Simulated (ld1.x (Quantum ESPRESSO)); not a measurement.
# A TM potential for I, from input to tests

Task: generate the file, and judge it by its errors in other configurations, its logarithmic derivatives, its ghosts and its cutoff.

Program: ld1.x (Quantum ESPRESSO) 7.5. Reference atom: PBE, scalar-relativistic, spherical and spin-unpolarised. All values are calculated.

### 1 Settings

The settings as typed:

* element: iodine (I, Z = 53)
* type: norm-conserving Troullier–Martins (Kleinman–Bylander form)
* frozen core: [Ar] 3d10
* valence charge: 25
* reference configuration: 4s2 4p6 4d10 5s2 5p5
* partial waves: 4s (bound): rc 0.85 bohr; 4d (bound): rc 1.30 bohr; 4p (bound): rc 1.40 bohr
* occupied shells without a wave: 5p, 5s
* local potential: the p channel
* core correction: a·sin(br)/r model core, default radius (core density twice the valence density)

An earlier all-electron run gives the scale for the radii.

All-electron outer shells of the reference configuration (PBE, scalar-relativistic, ld1.x):

| shell | level (eV) | outermost node (bohr) | outermost maximum (bohr) |
| --- | --- | --- | --- |
| 3p | -859.35 | 0.13 | 0.28 |
| 3d | -605.97 | – | 0.23 |
| 4s | -180.60 | 0.37 | 0.68 |
| 4p | -127.57 | 0.37 | 0.72 |
| 4d | -50.28 | 0.35 | 0.78 |
| 5s | -17.41 | 0.88 | 1.70 |
| 5p | -7.09 | 0.96 | 2.02 |

### 2 Generation

Contents of I.in:

```
 &input
   title='I', zed=53., rel=1, dft='PBE', iswitch=3,
   config='[Kr] 4d10 5s2 5p5',
   nld=3, rlderiv=1.55, eminld=-15.0, emaxld=5.0, deld=0.04
 /
 &inputp
   pseudotype=2, tm=.true., lloc=1,
   nlcc=.true.,
   file_pseudopw='I.UPF', file_wfcaegen='ae.wfc', file_wfcncgen='nc.wfc', file_beta='beta', file_chi='chi'
 /
3
4S  1  0   2.00   0.00  0.85  0.85  0.0
4D  3  2  10.00   0.00  1.30  1.30  0.0
4P  2  1   6.00   0.00  1.40  1.40  0.0
 &test
   configts(1)='4s2 4p6 4d10 5s2 5p5'
 /
```

Run with:

```sh
$ ld1.x < I.in > I.out
```

The output, I.out (without the banner and most projector matrices):

```text
     Program LD1 v.7.5
     --------------------------- All-electron run ----------------------------

     I
     scalar relativistic calculation

     atomic number is 53.00
     dft =PBE   lsd =0 sic =0 latt =0  beta=0.20 tr2=1.0E-14
     Exchange-correlation= PBE
                           (   1   4   3   4   0   0   0)
     mesh =1247 r(mesh) =  99.95380 a.u. xmin = -7.00 dx = 0.01250
     1 Ry =  13.60569312 eV, c = 137.03599908

     n l     nl                  e(Ry)          e(Ha)          e(eV)
     1 0     1S 1( 2.00)     -2424.3583     -1212.1792    -32985.0753
     2 0     2S 1( 2.00)      -374.5694      -187.2847     -5096.2757
     2 1     2P 1( 6.00)      -336.1798      -168.0899     -4573.9590
     3 0     3S 1( 2.00)       -75.5998       -37.7999     -1028.5883
     3 1     3P 1( 6.00)       -63.1611       -31.5805      -859.3504
     4 0     4S 1( 2.00)       -13.2735        -6.6367      -180.5947
     4 1     4P 1( 6.00)        -9.3762        -4.6881      -127.5694
     3 2     3D 1(10.00)       -44.5378       -22.2689      -605.9680
     4 2     4D 1(10.00)        -3.6954        -1.8477       -50.2791
     5 0     5S 1( 2.00)        -1.2794        -0.6397       -17.4072
     5 1     5P 1( 5.00)        -0.5208        -0.2604        -7.0858

     final scf error:  6.9E-15 reached in  24 iterations

     Etot =  -14232.800439 Ry,   -7116.400219 Ha, -193647.115053 eV

     Ekin =   14939.887313 Ry,    7469.943657 Ha,  203267.522078 eV
     Encl =  -34438.631382 Ry,  -17219.315691 Ha, -468561.450163 eV
     Eh   =    5627.968328 Ry,    2813.984164 Ha,   76572.409982 eV
     Exc  =    -362.024698 Ry,    -181.012349 Ha,   -4925.596949 eV

     normalization and overlap integrals

     s(1S/1S) =  1.000000  <r> =   0.0272  <r2> =    0.0010  r(max) =   0.0175
     s(2S/2S) =  1.000000  <r> =   0.1172  <r2> =    0.0162  r(max) =   0.0995
     s(2P/2P) =  1.000000  <r> =   0.1025  <r2> =    0.0128  r(max) =   0.0794
     s(3S/3S) =  1.000000  <r> =   0.3141  <r2> =    0.1127  r(max) =   0.2843
     s(3P/3P) =  1.000000  <r> =   0.3121  <r2> =    0.1130  r(max) =   0.2807
     s(4S/4S) =  1.000000  <r> =   0.7400  <r2> =    0.6185  r(max) =   0.6820
     s(4P/4P) =  1.000000  <r> =   0.7920  <r2> =    0.7147  r(max) =   0.7169
     s(3D/3D) =  1.000000  <r> =   0.2886  <r2> =    0.0986  r(max) =   0.2327
     s(4D/4D) =  1.000000  <r> =   0.9213  <r2> =    0.9944  r(max) =   0.7825
     s(5S/5S) =  1.000000  <r> =   1.9657  <r2> =    4.3827  r(max) =   1.6984
     s(5P/5P) =  1.000000  <r> =   2.4752  <r2> =    7.0926  r(max) =   2.0233

     ------------------------ End of All-electron run ------------------------

     --------------------- Generating NC pseudopotential ---------------------

      Generating local pot.: lloc=1, matching radius rcloc =   1.4000

      Computing core charge for nlcc:

       r > 0.49 : true rho core
       r < 0.49 : rho core = a sin(br)/r    a=  72.10  b=   5.51

      Integrated core pseudo-charge :  15.01

      Wfc   4S  rcut= 0.843  Using Troullier-Martins method

      Wfc   4D  rcut= 1.290  Using Troullier-Martins method

     ------------------- End of pseudopotential generation -------------------

     [... the all-electron block is printed once more ...]


     Computing logarithmic derivative in   1.54647

       Warning: n=1, l=0 expected 0 nodes, found 1
       Setting wfc to zero for this iteration
       (This warning will only be printed once per wavefunction)

     Computing logarithmic derivative in   1.54647
     Computing the partial wave expansion
     R is outside the sphere for l=    0 j= 0.00
       no projector for channel:   1
     R is outside the sphere for l=    2 j= 0.00

     ---------------------- Testing the pseudopotential ----------------------

     I
     scalar relativistic calculation

     atomic number is 53.00   valence charge is 25.00
     dft =PBE   lsd =0 sic =0 latt =0  beta=0.20 tr2=1.0E-14
     mesh =1247 r(mesh) =  99.95380 xmin = -7.00 dx = 0.01250

     n l     nl             e AE (Ry)        e PS (Ry)    De AE-PS (Ry)
     1 0     4S   1( 2.00)      -13.27346      -13.27377        0.00031
     2 1     4P   1( 6.00)       -9.37618       -9.37617       -0.00000
     3 2     4D   1(10.00)       -3.69545       -3.69547        0.00003
     2 0     5S   1( 2.00)       -1.27940       -1.37272        0.09332  !
     3 1     5P   1( 5.00)       -0.52079       -0.60319        0.08239  !

     eps = 7.0E-15  iter = 19

     Etot =  -14232.800439 Ry,   -7116.400219 Ha, -193647.115053 eV
     Etotps =  -640.880076 Ry,    -320.440038 Ha,   -8719.617641 eV

     Ekin =     219.959315 Ry,     109.979657 Ha,    2992.698939 eV
     Encl =   -1248.347327 Ry,    -624.173664 Ha,  -16984.630647 eV
     Ehrt =     491.640707 Ry,     245.820354 Ha,    6689.112589 eV
     Ecxc =     -87.271974 Ry,     -43.635987 Ha,   -1187.395701 eV
     (Ecc =     -34.883337 Ry,     -17.441668 Ha,    -474.611973 eV)
     Epseu=     -16.860796 Ry,      -8.430398 Ha,    -229.402822 eV

     ---------------------- End of pseudopotential test ----------------------
```

It took 1.7 s on 1 thread, shared host. (Generation and the later configuration tests together.)

Partial waves on a coarse radial grid (AE all-electron, PS pseudo):

```tsv
r (bohr)	4s AE	4s PS
0.070	0.5022	0.0711
0.140	-0.0637	0.1519
0.210	-0.7236	0.2534
0.280	-0.6743	0.3869
0.350	-0.1824	0.5614
0.420	0.4017	0.7752
0.490	0.8819	1.0065
0.560	1.1945	1.2109
0.630	1.3453	1.3391
0.700	1.3697	1.3669
0.770	1.3078	1.3077
0.840	1.1953	1.1953
0.910	1.0586	1.0586
0.980	0.9158	0.9158
1.050	0.7781	0.7781
1.120	0.6518	0.6518
1.190	0.5400	0.5400
1.260	0.4433	0.4433
1.330	0.3613	0.3613
1.400	0.2926	0.2926
1.470	0.2359	0.2359
1.540	0.1893	0.1893
1.610	0.1514	0.1514
1.680	0.1207	0.1207
1.750	0.0960	0.0960
1.820	0.0761	0.0761
```

### 3 Configuration tests

Contents of I.test.in:

```
 &input
   title='I', zed=53., rel=1, dft='PBE', iswitch=2,
   config='[Kr] 4d10 5s2 5p5'
 /
 &test
   file_pseudo='I.UPF', nconf=8,
   configts(1)='4s2 4p6 4d10 5s2 5p5',
   configts(2)='4s2 4p6 4d10 5s2 5p4',
   configts(3)='4s2 4p6 4d10 5s2 5p3',
   configts(4)='4s2 4p6 4d10 5s2 5p2',
   configts(5)='4s2 4p6 4d10 5s1 5p5',
   configts(6)='4s1 4p6 4d10 5s2 5p5',
   configts(7)='4s2 4p5 4d10 5s2 5p5',
   configts(8)='4s2 4p6 4d9 5s2 5p5'
 /
```

Run with:

```sh
$ ld1.x < I.test.in > I.test.out
```

I.test.out, the pseudopotential blocks, each with the warnings that came before it:

```text
     Warning: n=1, l=0 expected 0 nodes, found 1
     ---------------------- Testing the pseudopotential ----------------------

     I
     scalar relativistic calculation

     atomic number is 53.00   valence charge is 25.00
     dft =PBE   lsd =0 sic =0 latt =0  beta=0.20 tr2=1.0E-14
     mesh =1247 r(mesh) =  99.95380 xmin = -7.00 dx = 0.01250

     n l     nl             e AE (Ry)        e PS (Ry)    De AE-PS (Ry)
     1 0     4S   1( 2.00)      -13.27346      -13.27377        0.00031
     2 1     4P   1( 6.00)       -9.37618       -9.37617       -0.00000
     3 2     4D   1(10.00)       -3.69545       -3.69547        0.00003
     2 0     5S   1( 2.00)       -1.27940       -1.37272        0.09332  !
     3 1     5P   1( 5.00)       -0.52079       -0.60319        0.08239  !

     eps = 7.2E-15  iter = 19

     Etot =  -14232.800439 Ry,   -7116.400219 Ha, -193647.115053 eV
     Etotps =  -640.880076 Ry,    -320.440038 Ha,   -8719.617641 eV

     Ekin =     219.959315 Ry,     109.979657 Ha,    2992.698939 eV
     Encl =   -1248.347327 Ry,    -624.173664 Ha,  -16984.630647 eV
     Ehrt =     491.640707 Ry,     245.820354 Ha,    6689.112589 eV
     Ecxc =     -87.271974 Ry,     -43.635987 Ha,   -1187.395701 eV
     (Ecc =     -34.883337 Ry,     -17.441668 Ha,    -474.611973 eV)
     Epseu=     -16.860796 Ry,      -8.430398 Ha,    -229.402822 eV

     ---------------------- End of pseudopotential test ----------------------

     ---------------------- Testing the pseudopotential ----------------------

     I
     [...]
     n l     nl             e AE (Ry)        e PS (Ry)    De AE-PS (Ry)
     1 0     4S   1( 2.00)      -13.97663      -14.03777        0.06114  !
     2 1     4P   1( 6.00)      -10.07894      -10.13941        0.06047  !
     3 2     4D   1(10.00)       -4.39627       -4.45438        0.05811  !
     2 0     5S   1( 2.00)       -1.92933       -2.07491        0.14558  !
     3 1     5P   1( 4.00)       -1.12812       -1.26786        0.13974  !

     eps = 5.7E-15  iter = 26

     Etot =  -14231.982320 Ry,   -7115.991160 Ha, -193635.983973 eV
     Etotps =  -639.950905 Ry,    -319.975453 Ha,   -8706.975629 eV
     dEtot_ae =       0.818119 Ry
     dEtot_ps =       0.929171 Ry,   Delta E=      -0.111051 Ry

     [...]
     ---------------------- End of pseudopotential test ----------------------

     ---------------------- Testing the pseudopotential ----------------------

     I
     [...]
     n l     nl             e AE (Ry)        e PS (Ry)    De AE-PS (Ry)
     1 0     4S   1( 2.00)      -14.77297      -14.89557        0.12260  !
     2 1     4P   1( 6.00)      -10.87440      -10.99589        0.12149  !
     3 2     4D   1(10.00)       -5.18798       -5.30375        0.11577  !
     2 0     5S   1( 2.00)       -2.64620       -2.84582        0.19962  !
     3 1     5P   1( 3.00)       -1.79929       -2.00044        0.20115  !

     eps = 5.2E-15  iter = 17

     Etot =  -14230.523651 Ry,   -7115.261826 Ha, -193616.137782 eV
     Etotps =  -638.321818 Ry,    -319.160909 Ha,   -8684.810764 eV
     dEtot_ae =       2.276787 Ry
     dEtot_ps =       2.558258 Ry,   Delta E=      -0.281471 Ry

     [...]
     ---------------------- End of pseudopotential test ----------------------

     ---------------------- Testing the pseudopotential ----------------------

     I
     [...]
     n l     nl             e AE (Ry)        e PS (Ry)    De AE-PS (Ry)
     1 0     4S   1( 2.00)      -15.64677      -15.83297        0.18620  !
     2 1     4P   1( 6.00)      -11.74675      -11.93132        0.18457  !
     3 2     4D   1(10.00)       -6.05451       -6.22909        0.17458  !
     2 0     5S   1( 2.00)       -3.41498       -3.67258        0.25760  !
     3 1     5P   1( 2.00)       -2.52054       -2.78924        0.26870  !

     eps = 6.4E-15  iter = 18

     Etot =  -14228.368071 Ry,   -7114.184035 Ha, -193586.809613 eV
     Etotps =  -635.931302 Ry,    -317.965651 Ha,   -8652.286139 eV
     dEtot_ae =       4.432368 Ry
     dEtot_ps =       4.948774 Ry,   Delta E=      -0.516406 Ry

     [...]
     ---------------------- End of pseudopotential test ----------------------

     ---------------------- Testing the pseudopotential ----------------------

     I
     [...]
     n l     nl             e AE (Ry)        e PS (Ry)    De AE-PS (Ry)
     1 0     4S   1( 2.00)      -14.07947      -14.11593        0.03645  !
     2 1     4P   1( 6.00)      -10.18083      -10.21722        0.03639  !
     3 2     4D   1(10.00)       -4.49403       -4.53134        0.03731  !
     2 0     5S   1( 1.00)       -1.98438       -2.12158        0.13721  !
     3 1     5P   1( 5.00)       -1.17158       -1.30521        0.13364  !

     eps = 7.9E-15  iter = 17

     Etot =  -14231.175313 Ry,   -7115.587657 Ha, -193625.004094 eV
     Etotps =  -639.139156 Ry,    -319.569578 Ha,   -8695.931214 eV
     dEtot_ae =       1.625126 Ry
     dEtot_ps =       1.740920 Ry,   Delta E=      -0.115795 Ry

     [...]
     ---------------------- End of pseudopotential test ----------------------

     ---------------------- Testing the pseudopotential ----------------------

     I
     [...]
     n l     nl             e AE (Ry)        e PS (Ry)    De AE-PS (Ry)
     1 0     4S   1( 1.00)      -14.67925      -14.66255       -0.01669  !
     2 1     4P   1( 6.00)      -10.74489      -10.73800       -0.00689  !
     3 2     4D   1(10.00)       -4.98185       -4.97253       -0.00932  !
     2 0     5S   1( 2.00)       -2.09688       -2.22474        0.12786  !
     3 1     5P   1( 5.00)       -1.23731       -1.37935        0.14204  !

     eps = 7.7E-15  iter = 21

     Etot =  -14218.842605 Ry,   -7109.421302 Ha, -193457.209046 eV
     Etotps =  -626.922668 Ry,    -313.461334 Ha,   -8529.717432 eV
     dEtot_ae =      13.957834 Ry
     dEtot_ps =      13.957408 Ry,   Delta E=       0.000426 Ry

     [...]
     ---------------------- End of pseudopotential test ----------------------

     ---------------------- Testing the pseudopotential ----------------------

     I
     [...]
     n l     nl             e AE (Ry)        e PS (Ry)    De AE-PS (Ry)
     1 0     4S   1( 2.00)      -14.64197      -14.63601       -0.00596  !
     2 1     4P   1( 5.00)      -10.71152      -10.71306        0.00154
     3 2     4D   1(10.00)       -4.95516       -4.95199       -0.00316
     2 0     5S   1( 2.00)       -2.09515       -2.22335        0.12820  !
     3 1     5P   1( 5.00)       -1.23657       -1.37827        0.14170  !

     eps = 9.0E-15  iter = 17

     Etot =  -14222.775261 Ry,   -7111.387630 Ha, -193510.715557 eV
     Etotps =  -630.846423 Ry,    -315.423212 Ha,   -8583.102844 eV
     dEtot_ae =      10.025178 Ry
     dEtot_ps =      10.033653 Ry,   Delta E=      -0.008474 Ry

     [...]
     ---------------------- End of pseudopotential test ----------------------

     ---------------------- Testing the pseudopotential ----------------------

     I
     [...]
     n l     nl             e AE (Ry)        e PS (Ry)    De AE-PS (Ry)
     1 0     4S   1( 2.00)      -14.56003      -14.55096       -0.00907  !
     2 1     4P   1( 6.00)      -10.63643      -10.63260       -0.00383
     3 2     4D   1( 9.00)       -4.89422       -4.89385       -0.00037
     2 0     5S   1( 2.00)       -2.08844       -2.21743        0.12898  !
     3 1     5P   1( 5.00)       -1.23376       -1.37249        0.13874  !

     eps = 2.8E-15  iter = 21

     Etot =  -14228.519390 Ry,   -7114.259695 Ha, -193588.868420 eV
     Etotps =  -636.596357 Ry,    -318.298178 Ha,   -8661.334675 eV
     dEtot_ae =       4.281049 Ry
     dEtot_ps =       4.283719 Ry,   Delta E=      -0.002670 Ry

     [...]
     ---------------------- End of pseudopotential test ----------------------
```

Excitation and ionisation energies from 4s2 4p6 4d10 5s2 5p5, with the error of the potential.

| valence configuration | charge | ΔE all-electron (eV) | error AE − PS (meV) |
| --- | --- | --- | --- |
| 4s2 4p6 4d10 5s2 5p4 | +1 | 11.131 | -1511 |
| 4s2 4p6 4d10 5s2 5p3 | +2 | 30.977 | -3830 |
| 4s2 4p6 4d10 5s2 5p2 | +3 | 60.305 | -7026 |
| 4s2 4p6 4d10 5s1 5p5 | +1 | 22.111 | -1575 |
| 4s1 4p6 4d10 5s2 5p5 | +1 | 189.906 | +5.8 |
| 4s2 4p5 4d10 5s2 5p5 | +1 | 136.399 | -115 |
| 4s2 4p6 4d9 5s2 5p5 | +1 | 58.247 | -36 |

### 4 Does it scatter like the atom?

Taken from the files of the generation run. The phase is arctan(r·u′/u) with u = r·R, unwrapped, with energies in Ry. A pole is an energy at which the radial function vanishes at the test radius. The pseudo phase is shifted by a multiple of π to meet the all-electron one at the reference energy. Levels narrower than the energy grid can be missing from the poles. The last column is the largest difference on the grid between −1 and +1 Ry.

```tsv
channel	radius (bohr)	reference (Ry)	poles AE	poles PS	window around the reference with phases within 0.05 rad (Ry)	largest difference near zero (rad)
s	1.55	-13.27	-13.04	-13.04	below -2.9	0.261
p	1.55	-9.38	-8.96	-8.96	below -1.8	0.416
d	1.55	-3.70	-2.74	-2.75	below 2.7	0.015
```

Phases (rad) along the scan:

```tsv
E (Ry)	p AE	p PS	s AE	s PS
-15.00	1.370	1.369	1.327	1.326
-14.04	1.357	1.356	1.217	1.215
-13.08	1.339	1.337	-1.553	-1.553
-12.12	1.310	1.309	-1.715	-1.716
-11.16	1.254	1.252	-1.754	-1.755
-10.20	1.015	1.010	-1.778	-1.781
-9.24	-1.448	-1.448	-1.801	-1.804
-8.28	-1.683	-1.685	-1.824	-1.828
-7.32	-1.745	-1.748	-1.851	-1.857
-6.36	-1.784	-1.789	-1.885	-1.893
-5.40	-1.818	-1.826	-1.928	-1.940
-4.44	-1.855	-1.867	-1.988	-2.007
-3.48	-1.898	-1.917	-2.077	-2.111
-2.52	-1.955	-1.987	-2.222	-2.289
-1.56	-2.036	-2.095	-2.490	-2.634
-0.60	-2.163	-2.283	-3.002	-3.260
0.36	-2.386	-2.664	-3.665	-3.882
1.32	-2.811	-3.358	-4.102	-4.223
2.28	-3.463	-3.974	-4.329	-4.399
3.24	-3.981	-4.285	-4.456	-4.503
4.20	-4.256	-4.444	-4.537	-4.570
```

### 5 Plane-wave convergence, by spherical Bessel functions

This step uses the generator's waves and projectors in a separate script. Basis: spherical Bessel functions vanishing at 20 bohr, q² up to the cutoff; potential fixed at the reference.

All-electron valence levels (Ry): 4s -13.2735, 5s -1.2794, 4d -3.6955, 4p -9.3762, 5p -0.5208. The lowest levels of each channel (Ry) by cutoff; the last column sums, over occupied levels, occupation times the distance from the level at 400 Ry. A positive value at high cutoff is not a bound level.

```tsv
cutoff (Ry)	s #1	s #2	d #1	p #1	p #2	f #1	Σ f·Δε (mRy)
8	-9.8522	-0.6693	-0.1657	-4.0540	-0.0730	0.1150	78130.3
15	-10.2164	-0.7950	-0.8104	-6.9974	-0.2416	0.1150	52199.5
25	-10.7013	-0.8384	-1.8509	-8.7097	-0.4239	0.1150	29553.2
40	-12.1462	-1.0668	-2.9594	-9.3067	-0.5593	0.1150	10861.4
55	-12.8762	-1.2398	-3.4383	-9.3729	-0.5978	0.1150	3677.9
90	-13.1866	-1.3468	-3.6861	-9.3755	-0.6030	0.1150	323.0
120	-13.1963	-1.3495	-3.6950	-9.3761	-0.6032	0.1150	204.8
180	-13.2619	-1.3693	-3.6953	-9.3761	-0.6032	0.1150	30.9
230	-13.2701	-1.3717	-3.6954	-9.3761	-0.6032	0.1150	8.8
260	-13.2703	-1.3717	-3.6954	-9.3761	-0.6032	0.1150	8.5
400	-13.2735	-1.3727	-3.6954	-9.3761	-0.6032	0.1150	0.0
```

The sum stays within 10 mRy from 230 Ry and within 1 mRy only somewhere over 300 Ry. The sum leaves out empty levels, which can need more. Ghost test: no level below the all-electron spectrum of its channel (s, d, p, f tested).

### 6 Outcome

```
                                                quantity                                value
               cutoffs for 10 and 1 mRy, occupied levels               230 Ry and over 300 Ry
                                            bound ghosts                           none found
                       largest miss of a reference level                        1270 meV (5s)
                            largest test error (AE − PS)  -7026 meV, for 4s2 4p6 4d10 5s2 5p2
largest phase difference near zero energy, channels read                            0.416 rad
```

What this shows: Already in the reference configuration the 5s level is off by 1270 meV; it has no partial wave or projector of its own. By total energies transferability is poor: the largest error is 7026 meV on 60.3 eV, for 4s2 4p6 4d10 5s2 5p2. That test lies far up in energy; among those under 40 eV, nearer to bonding, the largest error is 3830 meV. By its cutoff, 230 Ry for the looser tolerance, it is very hard. The tighter tolerance needs over 300 Ry, and converged work needs a cutoff nearer that. The slowest occupied level is 4s: taken alone it needs over 300 Ry to come within 1 mRy, against 230 Ry for 5s. The Bessel-basis test finds no level below the valence levels. Of the channels read, p scatters worst near zero energy, by up to 0.42 rad.
